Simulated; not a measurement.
# Al47N48: the cost of one run

All numbers are computed with an electronic-structure code (PAW, plane waves).

## Step 1: Starting point

95 atoms (47 Al, 48 N); a = 9.341 Å, b = 10.787 Å, c = 9.967 Å, α = 90.00°, β = 90.00°, γ = 90.00°. All atoms were shaken off their sites by about 0.02 Å along each axis. Defect site 1: (0.500, 0.417, 0.498). Starting moments add up to 1 μB.

Steps to follow: (2) PBEsol relaxation at the single k point (¼, ¼, ¼), on 1 × NVIDIA H100 80GB HBM3 with 4 threads of AMD EPYC 7R13; (3) HSE06 single point at the single k point (¼, ¼, ¼), on 1 × NVIDIA H100 80GB HBM3 with 4 threads of AMD EPYC 7R13; (4) PBEsol band at the single k point (¼, ¼, ¼), on 1 × NVIDIA H100 80GB HBM3 with 4 threads of AMD EPYC 7R13; (5) HSE06 single point at the single k point (¼, ¼, ¼), on 1 × NVIDIA H100 80GB HBM3 with 4 threads of AMD EPYC 7R13.

## Step 2: Relaxing the atoms with PBEsol

The input, in.yaml:

```yaml
crystal:
  lattice:
    - [9.341448, 0.000000, 0.000000]
    - [0.000000, 10.786575, 0.000000]
    - [0.000000, 0.000000, 9.967057]
  atoms:
    - { symbol: Al, position: [0.164188, 0.081974, 0.247380] }
    - { symbol: Al, position: [0.164729, 0.082649, 0.748671] }
    - { symbol: Al, position: [0.000788, 0.333007, 0.246607] }
    - { symbol: Al, position: [0.998658, 0.332912, 0.747383] }
    - { symbol: Al, position: [0.503696, 0.085842, 0.250454] }
    - { symbol: Al, position: [0.500880, 0.085339, 0.749091] }
    - { symbol: Al, position: [0.335252, 0.334418, 0.248306] }
    - { symbol: Al, position: [0.333323, 0.334812, 0.744639] }
    - { symbol: Al, position: [0.168941, 0.581580, 0.250805] }
    - { symbol: Al, position: [0.167293, 0.580465, 0.744845] }
    - { symbol: Al, position: [0.998677, 0.835095, 0.247140] }
    - { symbol: Al, position: [0.000922, 0.835624, 0.747119] }
    - { symbol: Al, position: [0.834730, 0.085750, 0.251464] }
    - { symbol: Al, position: [0.832062, 0.079945, 0.748107] }
    - { symbol: Al, position: [0.668875, 0.332684, 0.251142] }
    - { symbol: Al, position: [0.665209, 0.332292, 0.747959] }
    - { symbol: Al, position: [0.499476, 0.584575, 0.250328] }
    - { symbol: Al, position: [0.499717, 0.583533, 0.750269] }
    - { symbol: Al, position: [0.334112, 0.832962, 0.249552] }
    - { symbol: Al, position: [0.336595, 0.833763, 0.749657] }
    - { symbol: Al, position: [0.834441, 0.584736, 0.246956] }
    - { symbol: Al, position: [0.835451, 0.580606, 0.749728] }
    - { symbol: Al, position: [0.667456, 0.832447, 0.249159] }
    - { symbol: Al, position: [0.666951, 0.833725, 0.749558] }
    - { symbol: Al, position: [0.000875, 0.167703, 0.496444] }
    - { symbol: Al, position: [0.000527, 0.167992, 0.999513] }
    - { symbol: Al, position: [0.337073, 0.167015, 0.500850] }
    - { symbol: Al, position: [0.334966, 0.167160, 0.998286] }
    - { symbol: Al, position: [0.167299, 0.412573, 0.493034] }
    - { symbol: Al, position: [0.165587, 0.417483, 0.996279] }
    - { symbol: Al, position: [0.997595, 0.664597, 0.499578] }
    - { symbol: Al, position: [0.999651, 0.665419, 0.996900] }
    - { symbol: Al, position: [0.668604, 0.167100, 0.494599] }
    - { symbol: Al, position: [0.668151, 0.169020, 0.995832] }
    - { symbol: Al, position: [0.500185, 0.416464, 0.994631] }
    - { symbol: Al, position: [0.333902, 0.668093, 0.497829] }
    - { symbol: Al, position: [0.333260, 0.665624, 0.000813] }
    - { symbol: Al, position: [0.169884, 0.920428, 0.501222] }
    - { symbol: Al, position: [0.165524, 0.917841, 0.997258] }
    - { symbol: Al, position: [0.834466, 0.416428, 0.498462] }
    - { symbol: Al, position: [0.834789, 0.415507, 0.999540] }
    - { symbol: Al, position: [0.666216, 0.666984, 0.499184] }
    - { symbol: Al, position: [0.665956, 0.668483, 0.997720] }
    - { symbol: Al, position: [0.502579, 0.916572, 0.497459] }
    - { symbol: Al, position: [0.495864, 0.913617, 0.996417] }
    - { symbol: Al, position: [0.834518, 0.916384, 0.503232] }
    - { symbol: Al, position: [0.834806, 0.916772, 0.999158] }
    - { symbol: N, position: [0.001545, 0.164943, 0.187707] }
    - { symbol: N, position: [0.001012, 0.164966, 0.690211] }
    - { symbol: N, position: [0.336849, 0.166621, 0.193337] }
    - { symbol: N, position: [0.333335, 0.168086, 0.688304] }
    - { symbol: N, position: [0.169079, 0.414653, 0.189692] }
    - { symbol: N, position: [0.168270, 0.415894, 0.687406] }
    - { symbol: N, position: [0.003341, 0.667739, 0.188212] }
    - { symbol: N, position: [0.001351, 0.666763, 0.691017] }
    - { symbol: N, position: [0.664557, 0.167598, 0.189581] }
    - { symbol: N, position: [0.661519, 0.170793, 0.691210] }
    - { symbol: N, position: [0.502257, 0.415804, 0.187101] }
    - { symbol: N, position: [0.498554, 0.415367, 0.691076], spin: 0.25 }
    - { symbol: N, position: [0.331667, 0.667873, 0.188670] }
    - { symbol: N, position: [0.335665, 0.667560, 0.690248] }
    - { symbol: N, position: [0.168796, 0.916900, 0.187205] }
    - { symbol: N, position: [0.167775, 0.920492, 0.687765] }
    - { symbol: N, position: [0.837330, 0.415448, 0.192962] }
    - { symbol: N, position: [0.831672, 0.417146, 0.691775] }
    - { symbol: N, position: [0.665983, 0.669590, 0.187627] }
    - { symbol: N, position: [0.665853, 0.664375, 0.688225] }
    - { symbol: N, position: [0.497670, 0.916898, 0.189941] }
    - { symbol: N, position: [0.503281, 0.916123, 0.687869] }
    - { symbol: N, position: [0.833084, 0.916244, 0.188463] }
    - { symbol: N, position: [0.833793, 0.918058, 0.690148] }
    - { symbol: N, position: [0.164365, 0.087202, 0.437361] }
    - { symbol: N, position: [0.170887, 0.082389, 0.940437] }
    - { symbol: N, position: [0.998603, 0.332462, 0.437892] }
    - { symbol: N, position: [0.003497, 0.331865, 0.938592] }
    - { symbol: N, position: [0.497382, 0.083885, 0.441469] }
    - { symbol: N, position: [0.498609, 0.086286, 0.937932] }
    - { symbol: N, position: [0.333286, 0.333859, 0.438151], spin: 0.25 }
    - { symbol: N, position: [0.330978, 0.334811, 0.935728] }
    - { symbol: N, position: [0.164657, 0.581456, 0.441432] }
    - { symbol: N, position: [0.163727, 0.584537, 0.943106] }
    - { symbol: N, position: [0.001105, 0.831817, 0.440560] }
    - { symbol: N, position: [0.000822, 0.831763, 0.940604] }
    - { symbol: N, position: [0.834803, 0.083425, 0.439255] }
    - { symbol: N, position: [0.831109, 0.082662, 0.938551] }
    - { symbol: N, position: [0.669163, 0.334255, 0.437596], spin: 0.25 }
    - { symbol: N, position: [0.671130, 0.334535, 0.943107] }
    - { symbol: N, position: [0.500216, 0.584701, 0.440197], spin: 0.25 }
    - { symbol: N, position: [0.500949, 0.586741, 0.937219] }
    - { symbol: N, position: [0.331343, 0.836582, 0.439540] }
    - { symbol: N, position: [0.332295, 0.829694, 0.941269] }
    - { symbol: N, position: [0.834009, 0.584197, 0.439971] }
    - { symbol: N, position: [0.832595, 0.582695, 0.939010] }
    - { symbol: N, position: [0.666869, 0.833469, 0.438926] }
    - { symbol: N, position: [0.667318, 0.834855, 0.937995] }
  symmetry: { detect: false }
kpoints:
  mp_grid: { grid: [1, 1, 1], shift: [0.25, 0.25, 0.25] }
hamiltonian:
  xc: pbesol
magnetization:
  spin_polarized: true
scf:
  occupations: { method: fermi_dirac, width: 0.01 }
relax:
  f_tol: 0.03
  max_steps: 80
  escape_saddle: false
  adjacent_minimum: "off"
output:
  forces: true
  eigenvalues: true
  populations: true
```

Run with:

```
$ dft run in.yaml --threads 4 --pin off --max-ram 42750MiB --runs-dir r --events-out ev --progress --plain --backend cuda --devices 0, --max-vram 37GiB
```

**Question.** How long does this run take on 1 × NVIDIA H100 80GB HBM3 with 4 threads of AMD EPYC 7R13, shared host, and how much memory does it need?

About 11 s, with a peak of 1.5 GiB on the host.
